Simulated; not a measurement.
# interstitial N in Si: molecular dynamics, part 2 of 3

The plan is to see whether the interstitial stays in its void or moves on. The start is relaxed first. Runs: 40 steps of 1.5 fs under a Nosé-Hoover thermostat at 1500 K; 110 steps of 1 fs at constant energy, with velocities drawn for 2100 K. The host cell (diamond) has 16 atoms; the extra atom is the last.

DFT PBE, plane waves, PAW, scalar-relativistic, collinear spin.

### Step 5. The log goes on: dynamics from the start

The log, continued, cut to the lines that bear on the results:

```text
md step    11: t =    16.50 fs  T =   733.8 K  F+E_penalty+E_count = -10552.55147106 eV  E_kin = 1.517709 eV  conserved = -10551.04110611 eV  (6 SCF iters)
[...]
md step    18: t =    27.00 fs  T =   735.1 K  F+E_penalty+E_count = -10552.53367409 eV  E_kin = 1.520288 eV  conserved = -10551.04213705 eV  (6 SCF iters)
[...]
  atom   4  Si    -0.26677385    -0.33915451     0.74201652
  atom   5  Si    -0.29723289     0.21060305     1.48192261
  atom   6  Si     0.58248822    -0.84539576    -1.12838306
  atom   7  Si     0.63814794     0.60545944     0.23322222
  atom   8  Si     0.02807906    -0.87741873    -0.10350681
[...]
--- MD trajectory: 40 steps, t = 0.0 → 60.0 fs ---
  final state: T = 716.9 K   F+E_penalty+E_count = -10552.29871942 eV   E_kin = 1.482659 eV
  conserved energy: peak-to-peak 6.592e-3 eV (3.878e-4 eV/atom) over 60.0 fs
```

Run time: 9.9 min. Hardware: 1 thread of Arm Neoverse V1, shared host; peak memory 0.71 GiB.

### Step 6. The trajectory

One step in 3; energies are changes from step 0; msd is the mean square displacement from the start, the centre of mass held:

```tsv
time (fs)	T (K)	potential energy change (meV/atom)	conserved energy change (meV/atom)	msd N (Å²)	msd Si (Å²)
0.0	1500	0.0	0.00	0.000	0.000
4.5	1371	15.8	0.10	0.005	0.002
9.0	1072	52.4	0.31	0.019	0.009
13.5	822	83.1	0.39	0.040	0.018
18.0	710	97.0	0.34	0.073	0.027
22.5	694	99.4	0.31	0.124	0.035
27.0	735	95.0	0.29	0.186	0.043
31.5	808	87.0	0.26	0.243	0.050
36.0	876	80.0	0.23	0.275	0.059
40.5	897	78.9	0.21	0.275	0.069
45.0	859	85.2	0.25	0.242	0.082
49.5	799	94.4	0.30	0.189	0.095
54.0	765	100.3	0.26	0.134	0.109
58.5	733	106.2	0.24	0.094	0.122
60.0	717	108.9	0.28	0.086	0.127
```

time (fs), T (K) and a bar:
```
      0.0       1500 ##############################
      3.0       1441 ############################
      4.5       1371 #########################
      7.5       1177 ##################
     10.5        975 ###########
     13.5        822 #####
     15.0        771 ###
     18.0        710 #
     21.0        691 
     24.0        702 
     25.5        716 #
     28.5        757 ##
     31.5        808 ####
     34.5        857 ######
     36.0        876 #######
     39.0        897 ########
     42.0        890 #######
     45.0        859 ######
     46.5        839 #####
     49.5        799 ####
     52.5        773 ###
     55.5        757 ##
     57.0        747 ##
     60.0        717 #
```

Pair distribution over the second half of the run:

```tsv
r (Å)	g Si–Si	g Si–N
0.68	0.00	0.00
0.84	0.00	0.00
1.00	0.00	0.00
1.16	0.00	0.00
1.32	0.00	0.00
1.48	0.00	0.00
1.64	0.00	1.47
1.80	0.00	3.36
1.96	0.00	3.64
2.12	0.23	0.23
2.28	3.75	0.00
2.44	2.98	1.05
2.60	0.30	0.55
2.76	0.20	0.18
2.92	0.16	0.76
3.08	0.05	0.30
```

First peaks of g(r) (not always the tallest), and, where a minimum follows, the mean number of second-named atoms round a first-named one up to the next minimum:

```tsv
pair	peak (Å)	height	minimum (Å)	neighbours
Si–Si	2.36	4.8	-	-
Si–N	1.88	3.9	2.20	0.2
```

### Step 7. Positions and forces

Positions (Å) and forces (eV/Å):

```xyz
17
Lattice="0.000 5.430 5.430 5.430 0.000 5.430 5.430 5.430 0.000" Properties=species:S:1:pos:R:3:forces:R:3 pbc="T T T" time_fs=10.5 T=975 dE=1.0946
Si    0.084    0.165    0.104   -0.961   -0.866    0.209
Si    1.232    1.604    1.452    1.289    0.078   -0.184
Si    2.720    2.789   -0.076   -0.621   -0.027    1.695
Si    4.120    4.044    1.365    0.245    0.825   -0.353
Si    2.637    0.269    2.846    0.389   -0.278   -0.608
Si    4.259    1.404    4.063   -0.670    0.640    0.300
Si    5.577    2.812    2.694   -0.407   -1.005   -0.403
Si    6.818    4.117    4.067   -0.033    1.168    0.034
Si   -0.171    2.993    2.629   -0.435   -0.033    0.962
Si    1.475    4.234    4.281   -0.431   -0.175   -0.131
Si    2.861    5.429    2.857   -0.292   -1.292   -0.855
Si    4.014    6.877    4.084    1.794    0.856   -0.423
Si    2.355    2.276    5.231    0.759   -2.310   -0.956
Si    3.831    4.251    6.613    1.860    1.424    2.557
Si    5.297    5.405    5.365    1.250    0.613    0.372
Si    6.803    6.565    6.977   -1.401   -0.334   -1.060
N     2.423    3.798    5.926   -2.335    0.717   -1.157
17
Lattice="0.000 5.430 5.430 5.430 0.000 5.430 5.430 5.430 0.000" Properties=species:S:1:pos:R:3:forces:R:3 pbc="T T T" time_fs=19.5 T=696 dE=1.6797
Si    0.130    0.129    0.088   -1.359   -0.928    0.181
Si    1.208    1.616    1.414    1.530    0.056   -0.121
Si    2.726    2.774   -0.124   -0.707    0.100    2.175
Si    4.147    3.990    1.353    0.351    0.951   -0.403
Si    2.610    0.304    2.865    0.416   -0.210   -0.735
Si    4.236    1.403    4.119   -0.673    0.781    0.350
Si    5.581    2.808    2.757   -0.643   -1.217   -0.593
Si    6.823    4.127    4.075   -0.007    1.442    0.039
Si   -0.250    3.001    2.518    0.077   -0.476    1.687
Si    1.491    4.204    4.240   -0.751    0.046   -0.263
Si    2.925    5.388    2.877   -0.517   -1.598   -1.273
Si    4.010    6.866    4.070    2.184    1.087   -0.525
Si    2.298    2.321    5.267    1.046   -2.211   -0.440
Si    3.868    4.250    6.561   -0.881    0.841    1.462
Si    5.316    5.431    5.368    1.554    0.889    0.346
Si    6.857    6.586    7.067   -1.565   -0.480   -1.344
N     2.290    3.867    6.001   -0.055    0.927   -0.544
17
Lattice="0.000 5.430 5.430 5.430 0.000 5.430 5.430 5.430 0.000" Properties=species:S:1:pos:R:3:forces:R:3 pbc="T T T" time_fs=30.0 T=782 dE=1.5277
Si    0.139    0.056    0.076   -1.028   -0.167    0.251
Si    1.230    1.631    1.365    0.645   -0.210    0.146
Si    2.710    2.761   -0.108   -0.142    0.210    1.225
Si    4.191    3.958    1.325    0.262    0.451   -0.222
Si    2.593    0.337    2.862    0.540   -0.100   -0.774
Si    4.186    1.428    4.197   -0.387    0.416    0.277
Si    5.564    2.763    2.810   -0.477   -0.461   -0.368
Si    6.829    4.184    4.085   -0.039    0.572   -0.117
Si   -0.337    2.992    2.447    1.100   -0.948    1.833
Si    1.484    4.169    4.184   -0.799   -0.143   -0.108
Si    2.983    5.289    2.859   -0.375   -0.329   -0.835
Si    4.078    6.890    4.035    0.940    0.496   -0.470
Si    2.265    2.306    5.296    0.721   -0.016    0.470
Si    3.881    4.283    6.551   -2.740    1.023    0.241
Si    5.391    5.493    5.385    0.897    0.743    0.577
Si    6.867    6.593    7.126   -1.014   -0.806   -1.163
N     2.133    3.996    6.041    1.895   -0.731   -0.964
17
Lattice="0.000 5.430 5.430 5.430 0.000 5.430 5.430 5.430 0.000" Properties=species:S:1:pos:R:3:forces:R:3 pbc="T T T" time_fs=40.5 T=897 dE=1.3414
Si    0.111   -0.023    0.072   -0.100    1.003    0.006
Si    1.275    1.637    1.322   -0.755   -0.754    0.669
Si    2.690    2.756   -0.048    0.839    0.605   -0.634
Si    4.245    3.942    1.289   -0.127   -0.512    0.229
Si    2.598    0.367    2.831    0.758   -0.062   -0.470
Si    4.121    1.469    4.286    0.147   -0.284   -0.111
Si    5.529    2.701    2.851   -0.082    0.531   -0.029
Si    6.834    4.264    4.092   -0.018   -0.676   -0.230
Si   -0.386    2.952    2.439    1.389    0.043    0.377
Si    1.448    4.128    4.122   -0.559   -0.366    0.029
Si    3.028    5.177    2.809   -0.372    1.143   -0.011
Si    4.181    6.931    3.985   -0.726   -0.695    0.432
Si    2.259    2.286    5.340    0.067    1.255    0.577
Si    3.801    4.353    6.553   -1.089    1.087    0.272
Si    5.498    5.582    5.424   -0.633    0.114    0.519
Si    6.840    6.571    7.142   -0.189   -0.885   -0.449
N     2.103    4.079    6.010    1.451   -1.546   -1.173
17
Lattice="0.000 5.430 5.430 5.430 0.000 5.430 5.430 5.430 0.000" Properties=species:S:1:pos:R:3:forces:R:3 pbc="T T T" time_fs=49.5 T=799 dE=1.6046
Si    0.081   -0.063    0.069    0.526    1.602   -0.455
Si    1.295    1.621    1.303   -1.275   -0.836    0.749
Si    2.695    2.770   -0.010    1.042    0.672   -1.612
Si    4.288    3.914    1.264   -0.403   -1.015    0.682
Si    2.623    0.391    2.790    0.616   -0.058    0.275
Si    4.068    1.496    4.360    0.598   -0.784   -0.660
Si    5.495    2.661    2.884    0.277    0.855    0.121
Si    6.838    4.316    4.090    0.022   -1.111   -0.219
Si   -0.387    2.918    2.446    1.234    1.218   -0.970
Si    1.399    4.082    4.069   -0.228   -0.178   -0.092
Si    3.054    5.111    2.764   -0.614    1.623    0.531
Si    4.253    6.947    3.952   -1.597   -1.537    1.314
Si    2.257    2.303    5.396   -0.386    1.204    0.495
Si    3.697    4.447    6.564    1.587    0.798    0.696
Si    5.574    5.663    5.472   -1.912   -0.719   -0.445
Si    6.809    6.526    7.144    0.643   -0.270    0.692
N     2.162    4.061    5.913   -0.130   -1.465   -1.100
17
Lattice="0.000 5.430 5.430 5.430 0.000 5.430 5.430 5.430 0.000" Properties=species:S:1:pos:R:3:forces:R:3 pbc="T T T" time_fs=60.0 T=717 dE=1.8506
Si    0.063   -0.058    0.050    0.474    1.007   -0.536
Si    1.278    1.575    1.304   -0.536   -0.073    0.026
Si    2.734    2.805   -0.020    0.154   -0.218   -1.429
Si    4.327    3.848    1.258   -0.267   -0.339    0.742
Si    2.673    0.419    2.753   -0.297    0.211    1.482
Si    4.026    1.502    4.425    0.583   -0.845   -1.128
Si    5.466    2.641    2.929    0.638    0.606    0.233
Si    6.843    4.340    4.082    0.028   -0.877   -0.103
Si   -0.346    2.917    2.424    0.513    1.135   -0.779
Si    1.333    4.024    4.002    0.146    0.520   -0.287
Si    3.065    5.087    2.729   -0.666    1.233    0.749
Si    4.282    6.917    3.957   -1.737   -0.931    0.795
Si    2.242    2.352    5.478   -0.385   -2.682   -0.028
Si    3.626    4.584    6.597    2.115   -0.550   -0.443
Si    5.598    5.733    5.510   -2.230   -1.452   -1.401
Si    6.796    6.465    7.171    1.115    0.714    1.531
N     2.236    3.963    5.733    0.352    2.543    0.576
```

On run 1: Against a set 1500 K the second half averages 819 K with a spread of 57 K (in equilibrium 17 atoms would scatter by about 306 K, over a far longer run); 90 meV/atom has gone into potential energy, and a thermostat that acts over some 100 fs has not made it up in 60 fs. The conserved energy strays from its start by at most 0.39 meV/atom, 0.4 % of the mean kinetic energy, so a step of 1.5 fs is short enough over this time. The farthest move is 0.53 Å, against a mean nearest distance of 2.3 Å at the start: no atom has changed site so far. The interstitial N17 strays up to 0.54 Å from where this run began and ends 0.30 Å from it (the host's drift taken out), so it has kept its site.

### Step 8. Run 2

110 steps of 1 fs at constant energy, with velocities drawn for 2100 K, starting from the last frame of an earlier run, with new velocities.

Contents of input.yaml:

```yaml
accuracy: low
crystal:
  lattice:
    - [0.0, 5.43, 5.43]
    - [5.43, 0.0, 5.43]
    - [5.43, 5.43, 0.0]
  atoms:
    - { symbol: Si, position: [-0.00656231, 0.01577837, -0.0041644] }
    - { symbol: Si, position: [0.14744811, 0.09264961, 0.14268384] }
    - { symbol: Si, position: [0.00478331, -0.00843024, 0.51188828] }
    - { symbol: Si, position: [0.07181832, 0.15995049, 0.63691784] }
    - { symbol: Si, position: [0.04597085, 0.46111267, 0.0310923] }
    - { symbol: Si, position: [0.17506473, 0.63978579, 0.10160766] }
    - { symbol: Si, position: [0.00961476, 0.52975669, 0.47685575] }
    - { symbol: Si, position: [0.1453275, 0.60635274, 0.65386193] }
    - { symbol: Si, position: [0.5237327, -0.07724217, 0.01344927] }
    - { symbol: Si, position: [0.61630265, 0.1207294, 0.12472107] }
    - { symbol: Si, position: [0.43749452, 0.06510506, 0.49933008] }
    - { symbol: Si, position: [0.60692899, 0.12180302, 0.66687069] }
    - { symbol: Si, position: [0.51466074, 0.49425162, -0.081437] }
    - { symbol: Si, position: [0.69566581, 0.51919979, 0.148532] }
    - { symbol: Si, position: [0.51979413, 0.49497982, 0.53597351] }
    - { symbol: Si, position: [0.62978216, 0.69076763, 0.56080401] }
    - { symbol: "N", position: [0.68680935, 0.3689304, 0.04294477], spin: 1.0 }
magnetization:
  spin_polarized: true
basis:
  ecutwfc: 420.0
kpoints:
  mp_grid: { grid: [2, 2, 2] }
hamiltonian:
  xc: pbe
  pseudopotentials: { kind: paw, paw: { folder: soft_1 } }
scf:
  occupations: { method: fermi_dirac, width: 0.05 }
  lower_state_search: "off"
md:
  timestep: 1
  n_steps: 110
  ensemble: nve
  temperature: 2100.0
  initial_velocities: maxwell_boltzmann
  seed: 47944
```

Run with:

```bash
$ dft run input.yaml --threads 1 --pin off --max-ram 3072MiB --backend cpu --events-out ev --progress --plain --runs-dir out
```

The log of the run, cut to the lines that bear on the results:

```text
Warning: md: disabling space-group detection — thermal motion breaks the input geometry's symmetry, so no spatial operation reduces the k-mesh or symmetrises the density; time reversal is kept, so that k and −k are solved as one point where they differ and the mesh holds both, and exact [...]
Warning: RAYON_NUM_THREADS=1 ignored (pool sized by the plan → 1); use --threads N
[...]
[... 4 set-up lines as earlier in the session ...]
[...]
Crystal: 17 atoms, lattice volume = 320.206 Å³
[...]
WARN: the starting moments were not kept: the SCF closed with an absolute magnetisation of 1.5e-5 μB, where they sum to 1 μB in size (1 site). That is at most 0.1 of that sum. Measured as dr2_m measures the in/out step, that magnetisation stands 6.5e-12 eV from none, at or under the [...]
md step     0: t =     0.00 fs  T =  2100.0 K  F+E_penalty+E_count = -10552.31916282 eV  E_kin = 4.343136 eV  conserved = -10547.97602685 eV  (16 SCF iters)
[...]
Starting moments: Σ|m| = 1 μB on 1 of 17 sites; this step starts from the density that it was given
[...]
SCF iter   1: F=—  HF=-10552.290805 eV  |F-HF|=—  |Δ(HF+E_count)|=         —  Δρ=9.05e-4 (↑7.67e-4 ↓9.05e-4)  dr2=1.11e-2  dr2_m=3.48e-4  M=0.000 μB ∫|m|=0.007 μB  β_m=0.30  ethr=1.30e-5  ⟨swp⟩=4.1  Hψ=4419  notcnv=0
[...]
spin=Collinear: Kerker preconditioning applied to the charge; magnetization (m = ρ↑ − ρ↓) channel mixes plain (no charge-response kernel on spin).
```

### Step 9. More of the same log: dynamics from the last frame of the run before

Output, continued, cut to the lines that bear on the results:

```text
SCF iter   2: F=—  HF=-10552.289602 eV  |F-HF|=—  |Δ(HF+E_count)|=   1.20e-3  Δρ=6.35e-4 (↑5.40e-4 ↓6.35e-4)  dr2=5.26e-3  dr2_m=1.95e-4  M=-0.000 μB ∫|m|=0.005 μB  β_m=0.61  ethr=1.30e-5  ⟨swp⟩=1.0  Hψ=832  notcnv=0
[...]
md step     1: t =     1.00 fs  T =  2085.2 K  F+E_penalty+E_count = -10552.28858570 eV  E_kin = 4.312520 eV  conserved = -10547.97606594 eV  (8 SCF iters)
[...]
  atom   4  Si    -0.50192231     0.09645376     0.44555532
  atom   5  Si     0.32496874    -1.83112772     0.35742926
  atom   6  Si     0.34930094     0.95199014     0.07151423
  atom   7  Si     1.43636227    -0.13396957     0.08682520
  atom   8  Si    -0.24083112    -0.95056523     0.15186330
[...]
--- MD trajectory: 110 steps, t = 0.0 → 110.0 fs ---
  final state: T = 1191.6 K   F+E_penalty+E_count = -10550.43976005 eV   E_kin = 2.464386 eV
  conserved energy: peak-to-peak 3.306e-3 eV (1.945e-4 eV/atom) over 110.0 fs
```

Run time: 31 min. Hardware: 1 thread of Arm Neoverse V1, shared host; peak memory 0.68 GiB.

### Step 10. Frames and traces

The trajectory, every 5 steps (energies from step 0); msd is the mean square displacement from the start, the centre of mass held:

```tsv
time (fs)	T (K)	potential energy change (meV/atom)	total energy change (meV/atom)	msd N (Å²)	msd Si (Å²)
0.0	2100	0.0	0.00	0.000	0.000
5.0	1954	17.8	-0.02	0.008	0.004
10.0	1611	59.5	0.03	0.033	0.016
15.0	1240	104.8	0.14	0.073	0.031
20.0	1148	115.9	0.15	0.115	0.046
25.0	1375	88.3	0.06	0.151	0.061
30.0	1632	56.9	-0.02	0.181	0.076
35.0	1663	53.2	-0.02	0.217	0.094
40.0	1447	79.4	0.04	0.274	0.113
45.0	1150	115.7	0.10	0.361	0.133
50.0	958	139.0	0.14	0.461	0.152
55.0	963	138.4	0.09	0.545	0.171
60.0	1045	128.3	0.05	0.606	0.189
65.0	1069	125.5	0.06	0.662	0.207
70.0	1046	128.3	0.07	0.728	0.225
75.0	1005	133.2	0.07	0.809	0.242
80.0	933	142.0	0.06	0.898	0.258
85.0	827	154.9	0.08	0.988	0.273
90.0	754	163.8	0.11	1.069	0.285
95.0	799	158.4	0.10	1.134	0.295
100.0	939	141.3	0.07	1.180	0.302
105.0	1087	123.2	0.06	1.215	0.308
110.0	1192	110.6	0.04	1.242	0.313
```

time (fs), T (K) and a bar:
```
      0.0       2100 ##############################
      5.0       1954 ###########################
     10.0       1611 ###################
     14.0       1300 ############
     19.0       1136 #########
     24.0       1316 #############
     29.0       1593 ###################
     33.0       1684 #####################
     38.0       1555 ##################
     43.0       1265 ###########
     48.0       1013 ######
     53.0        940 ####
     57.0        998 #####
     62.0       1063 #######
     67.0       1063 #######
     72.0       1032 ######
     77.0        982 #####
     81.0        914 ####
     86.0        806 #
     91.0        752 
     96.0        822 ##
    100.0        939 ####
    105.0       1087 #######
    110.0       1192 ##########
```

Pair distribution over the second half of the run:

```tsv
r (Å)	g Si–Si	g Si–N
0.68	0.00	0.00
0.84	0.00	0.00
1.00	0.00	0.00
1.16	0.00	0.00
1.32	0.00	0.00
1.48	0.00	0.11
1.64	0.00	4.08
1.80	0.00	2.69
1.96	0.00	0.00
2.12	0.26	0.00
2.28	2.76	0.21
2.44	2.97	0.78
2.60	1.02	0.50
2.76	0.20	0.11
2.92	0.27	0.49
3.08	0.40	1.79
```

First peaks of g(r) (not always the tallest), and, where a minimum follows, the mean number of second-named atoms round a first-named one up to the next minimum:

```tsv
pair	peak (Å)	height	minimum (Å)	neighbours
Si–Si	2.36	3.4	2.76	3.9
Si–N	1.72	4.9	1.96	0.1
```

[end of part 2 of 3]
